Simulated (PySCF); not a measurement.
# C6H6FNO: runs on many settings, part 2 of 2

PySCF 2.14.0. Atoms count from 0. The steps go on from the part before.

### 5 NMR shieldings: HSE06/6-31G

The job: settings as JSON, then the geometry in Å.

```
{"job": {"kind": "nmr", "xc": "HSE06", "basis": "6-31G", "pop": true}, "charge": 0, "multiplicity": 1}
O     -2.737022    -1.172056     0.303782
C     -2.684641     0.021683     0.171305
N     -1.557056     0.767867     0.072247
C     -0.254990     0.274775     0.108908
C      0.164630    -0.998204     0.244001
C      1.658426    -1.028516     0.226717
C      1.988968     0.414648     0.061784
F      3.257244     0.836974    -0.002553
C      0.886862     1.168466    -0.006779
H     -3.588932     0.657748     0.113763
H     -1.643540     1.767673    -0.036480
H     -0.450186    -1.868966     0.348653
H      2.075541    -1.437163     1.149596
H      2.052095    -1.630956    -0.594735
H      0.828188     2.234019    -0.124569
```

Level: GIAO HSE06/6-31G NMR shielding, non-relativistic, gas phase.

The program printed:

```text
coarse grid: 13472 points
cycle   1  E = -461.2987505476  dE =  1.948e+00  |g| = 9.499e-01  |ddm| = 4.132e+00
cycle   2  E = -460.3154458848  dE =  9.833e-01  |g| = 2.305e+00  |ddm| = 4.596e+00
cycle   3  E = -461.4830119577  dE = -1.168e+00  |g| = 2.826e-01  |ddm| = 3.798e+00
cycle   4  E = -461.4966832440  dE = -1.367e-02  |g| = 1.383e-01  |ddm| = 4.489e-01
cycle   5  E = -461.5004457150  dE = -3.762e-03  |g| = 4.659e-02  |ddm| = 1.703e-01
cycle   6  E = -461.5010231926  dE = -5.775e-04  |g| = 1.132e-02  |ddm| = 6.162e-02
cycle   7  E = -461.5010514875  dE = -2.829e-05  |g| = 3.918e-03  |ddm| = 1.608e-02
cycle   8  E = -461.5010546624  dE = -3.175e-06  |g| = 7.854e-04  |ddm| = 5.618e-03
final grid: 133288 points
cycle   9  E = -461.4351322364  dE = -2.263e-05  |g| = 1.014e-02  |ddm| = 2.759e-02
cycle  10  E = -461.4350936764  dE =  3.856e-05  |g| = 1.733e-02  |ddm| = 3.045e-02
cycle  11  E = -461.4351508684  dE = -5.719e-05  |g| = 2.660e-03  |ddm| = 2.145e-02
cycle  12  E = -461.4351524454  dE = -1.577e-06  |g| = 4.031e-04  |ddm| = 3.191e-03
cycle  13  E = -461.4351524771  dE = -3.171e-08  |g| = 1.026e-04  |ddm| = 5.404e-04
cycle  14  E = -461.4351524785  dE = -1.370e-09  |g| = 6.752e-05  |ddm| = 1.511e-04
cycle  15  E = -461.4351524796  dE = -1.128e-09  |g| = 1.256e-05  |ddm| = 8.314e-05
cycle  16  E = -461.4351524796  dE = -5.036e-11  |g| = 4.195e-06  |ddm| = 2.030e-05
converged SCF energy = -461.4351524796

GIAO shielding tensors (ppm)
atom      isotropic    diamagn.    paramagn.     s11        s22        s33       span
  0 O     -105.463     398.807    -504.270   -464.117   -210.065    357.792    821.909
  1 C       52.911     246.039    -193.128    -38.687     82.599    114.821    153.508
  2 N      129.030     334.856    -205.827      9.439    177.671    199.979    190.539
  3 C       69.598     251.141    -181.542    -16.502     86.964    138.333    154.835
  4 C       97.086     257.823    -160.737     24.544     99.911    166.803    142.260
  5 C      161.371     256.036     -94.665    150.435    157.823    175.855     25.421
  6 C       31.989     254.728    -222.739    -43.869     58.995     80.841    124.710
  7 F      299.147     464.630    -165.483    174.579    275.410    447.453    272.874
  8 C       95.793     259.256    -163.463     22.901    111.823    152.656    129.755
  9 H       24.063      24.747      -0.683     20.262     22.829     29.098      8.836
 10 H       27.046      33.454      -6.409     22.362     28.286     30.489      8.128
 11 H       26.383      31.598      -5.215     21.485     28.716     28.949      7.463
 12 H       29.881      30.501      -0.619     26.042     28.013     35.590      9.548
 13 H       29.882      30.678      -0.796     26.041     28.015     35.590      9.549
 14 H       27.680      30.555      -2.875     25.736     26.962     30.342      4.606
```

Wall time 44 s (1 thread of Arm Neoverse N1, shared host); peak memory 0.6 GiB.

In short: δ C6 169.1, C1 148.2, C3 131.5, C8 105.3, H9 9.00, H11 6.68 ppm.

### 6 Shielding tensors: PBE0/3-21G in methanol

The job, as its differences from that of step 5:

```diff
@@ -1,2 +1,2 @@
-{"job": {"kind": "nmr", "xc": "HSE06", "basis": "6-31G", "pop": true}, "charge": 0, "multiplicity": 1}
+{"job": {"kind": "nmr", "xc": "PBE0", "basis": "3-21G", "solvent": "methanol", "pop": true, "scf": {"damp": 0.2, "guess": "huckel"}}, "charge": 0, "multiplicity": 1}
 O     -2.737022    -1.172056     0.303782
```

Level: GIAO PBE0/3-21G NMR shielding, non-relativistic, IEF-PCM methanol.

The program printed:

```text
damping 0.20 in the first 6 cycles
final grid: 133288 points
cycle   1  E = -451.2149268140  dE =  3.827e+00  |g| = 5.532e+00  |ddm| = 9.131e+00
cycle   2  E = -452.0016034649  dE = -7.867e-01  |g| = 5.628e+00  |ddm| = 1.036e+01
cycle   3  E = -436.0947633446  dE =  1.591e+01  |g| = 7.939e+00  |ddm| = 3.092e+01
cycle   4  E = -395.6961893557  dE =  4.040e+01  |g| = 1.012e+01  |ddm| = 3.759e+01
cycle   5  E = -362.1818437242  dE =  3.351e+01  |g| = 1.177e+01  |ddm| = 3.204e+01
cycle   6  E = -343.7136847432  dE =  1.847e+01  |g| = 1.027e+01  |ddm| = 3.107e+01
cycle   7  E = -337.3992571831  dE =  6.314e+00  |g| = 1.046e+01  |ddm| = 2.824e+01
cycle   8  E = -441.5034768252  dE = -1.041e+02  |g| = 6.198e+00  |ddm| = 3.052e+01
cycle   9  E = -430.5475875489  dE =  1.096e+01  |g| = 8.557e+00  |ddm| = 2.835e+01
cycle  10  E = -444.5469342824  dE = -1.400e+01  |g| = 6.760e+00  |ddm| = 8.822e+00
cycle  11  E = -444.7188469148  dE = -1.719e-01  |g| = 6.469e+00  |ddm| = 1.955e+00
cycle  12  E = -450.2802907569  dE = -5.561e+00  |g| = 5.394e+00  |ddm| = 8.302e+00
cycle  13  E = -455.4875066492  dE = -5.207e+00  |g| = 3.481e+00  |ddm| = 8.622e+00
cycle  14  E = -456.6577849252  dE = -1.170e+00  |g| = 2.640e+00  |ddm| = 2.020e+00
cycle  15  E = -457.3902946844  dE = -7.325e-01  |g| = 2.128e+00  |ddm| = 1.610e+00
cycle  16  E = -458.4235707968  dE = -1.033e+00  |g| = 1.617e+00  |ddm| = 4.307e+00
cycle  17  E = -458.8933860920  dE = -4.698e-01  |g| = 7.619e-01  |ddm| = 2.553e+00
cycle  18  E = -458.9961775939  dE = -1.028e-01  |g| = 2.144e-01  |ddm| = 9.322e-01
cycle  19  E = -459.0035544072  dE = -7.377e-03  |g| = 1.455e-01  |ddm| = 3.029e-01
cycle  20  E = -459.0077162468  dE = -4.162e-03  |g| = 2.762e-02  |ddm| = 1.627e-01
cycle  21  E = -459.0078498060  dE = -1.336e-04  |g| = 1.168e-02  |ddm| = 3.589e-02
cycle  22  E = -459.0078803743  dE = -3.057e-05  |g| = 2.286e-03  |ddm| = 1.382e-02
cycle  23  E = -459.0078812414  dE = -8.671e-07  |g| = 1.240e-03  |ddm| = 3.327e-03
cycle  24  E = -459.0078816177  dE = -3.764e-07  |g| = 1.726e-04  |ddm| = 1.471e-03
cycle  25  E = -459.0078816240  dE = -6.254e-09  |g| = 8.132e-05  |ddm| = 3.257e-04
cycle  26  E = -459.0078816251  dE = -1.136e-09  |g| = 3.243e-05  |ddm| = 9.882e-05
cycle  27  E = -459.0078816254  dE = -2.794e-10  |g| = 8.489e-06  |ddm| = 4.931e-05
converged SCF energy = -459.0078816254

GIAO shielding tensors (ppm)
atom      isotropic    diamagn.    paramagn.     s11        s22        s33       span
  0 O      -39.525     400.533    -440.059   -349.479   -138.930    369.834    719.313
  1 C       69.505     238.263    -168.758     -9.439     90.050    127.905    137.344
  2 N      151.534     331.267    -179.733     42.349    201.194    211.059    168.711
  3 C       86.656     245.178    -158.523      9.225    101.375    149.368    140.144
  4 C      116.501     248.968    -132.467     51.472    122.692    175.340    123.868
  5 C      172.692     249.949     -77.257    162.545    169.456    186.075     23.529
  6 C       51.555     250.440    -198.884    -16.149     75.769     95.046    111.196
  7 F      319.905     463.285    -143.380    206.258    280.243    473.214    266.957
  8 C      111.256     253.384    -142.128     43.259    125.978    164.531    121.272
  9 H       23.874      24.408      -0.534     19.411     22.219     29.993     10.582
 10 H       26.686      32.961      -6.275     21.526     26.908     31.624     10.098
 11 H       27.070      31.176      -4.105     21.920     28.815     30.476      8.555
 12 H       29.773      30.524      -0.751     25.606     27.633     36.080     10.475
 13 H       29.774      30.179      -0.405     25.606     27.634     36.081     10.475
 14 H       27.710      30.563      -2.854     25.201     26.934     30.994      5.794
```

Wall time 28 s (1 thread of Arm Neoverse N1, shared host); peak memory 0.8 GiB.

Key values: σ C6 51.6, C1 69.5, C3 86.7, C8 111.3, H9 23.87, H10 26.69 ppm.

### 7 Comparing the runs: NMR shifts

Isotropic shieldings (ppm) of some atoms, chosen among heavy atoms and hydrogens apart, with basis size and wall time:

| run | C6 | C1 | C3 | H10 | H11 | O0 | N2 | functions | time |
| --- | --- | --- | --- | --- | --- | --- | --- | --- | --- |
| WP04/pcSseg-1 in chloroform | -7.9 | 13.0 | 31.7 | 24.92 | 25.61 | -87.8 | 93.4 | 183 | 55 s |
| HSE06/6-31G | 32.0 | 52.9 | 69.6 | 27.05 | 26.38 | -105.5 | 129.0 | 93 | 44 s |
| PBE0/3-21G in methanol | 51.6 | 69.5 | 86.7 | 26.69 | 27.07 | -39.5 | 151.5 | 93 | 28 s |

### 8 Summary of results

What follows sums up all 2 parts.

```
                                                                          quantity                                            value
                                                    lowest singlet (B3LYP/cc-pVDZ)                      4.89 eV (253 nm), f = 0.039
                                                                    lowest triplet                                          2.93 eV
                                13C shifts against TMS (WP04/pcSseg-1, chloroform)      183.5, 162.7, 144.0, 113.1, 112.3, 42.3 ppm
1H shifts against TMS (WP04/pcSseg-1, chloroform, means over atoms taken as alike)                 8.15, 7.06, 6.37, 5.60, 3.34 ppm
                                 shieldings of O, N, F (WP04/pcSseg-1, chloroform)                  O0 -87.8, N2 93.4, F7 298.5 ppm
                                      largest coupling of the table (B3LYP/STO-3G)                         1J(C,F) C6–F7, -281.5 Hz
                                                      range of the shielding of O0                              -105.5 to -39.5 ppm
                                                     property runs in this session  5, of which 0 failed and 1 gave unsound results
```

In words: Single values in the summary come from the first run of each kind that ended normally (B3LYP/cc-pVDZ; WP04/pcSseg-1; B3LYP/STO-3G), which need not be the best level. A minimal basis gives no usable values, so read them as a test of settings alone. The lowest singlet, at 4.89 eV, is HOMO→LUMO 0.95 and is weak. The lowest triplet lies 1.96 eV below the lowest singlet. At WP04/pcSseg-1: The widest tensor belongs to O0: span 739 ppm, with a paramagnetic part of -494 ppm. Of the pairs tabulated at B3LYP/STO-3G, C6–F7 couples most strongly (-281.5 Hz; Fermi contact -241.4 Hz). Couplings across rotatable bonds belong to this one conformer; where others are populated, the observed values are averages. In ppm, O0 moves most: its shielding spreads over 65.9 ppm, from -105.5 (HSE06/6-31G) to -39.5 (PBE0/3-21G in methanol). Couplings from bases without tight functions are rough.
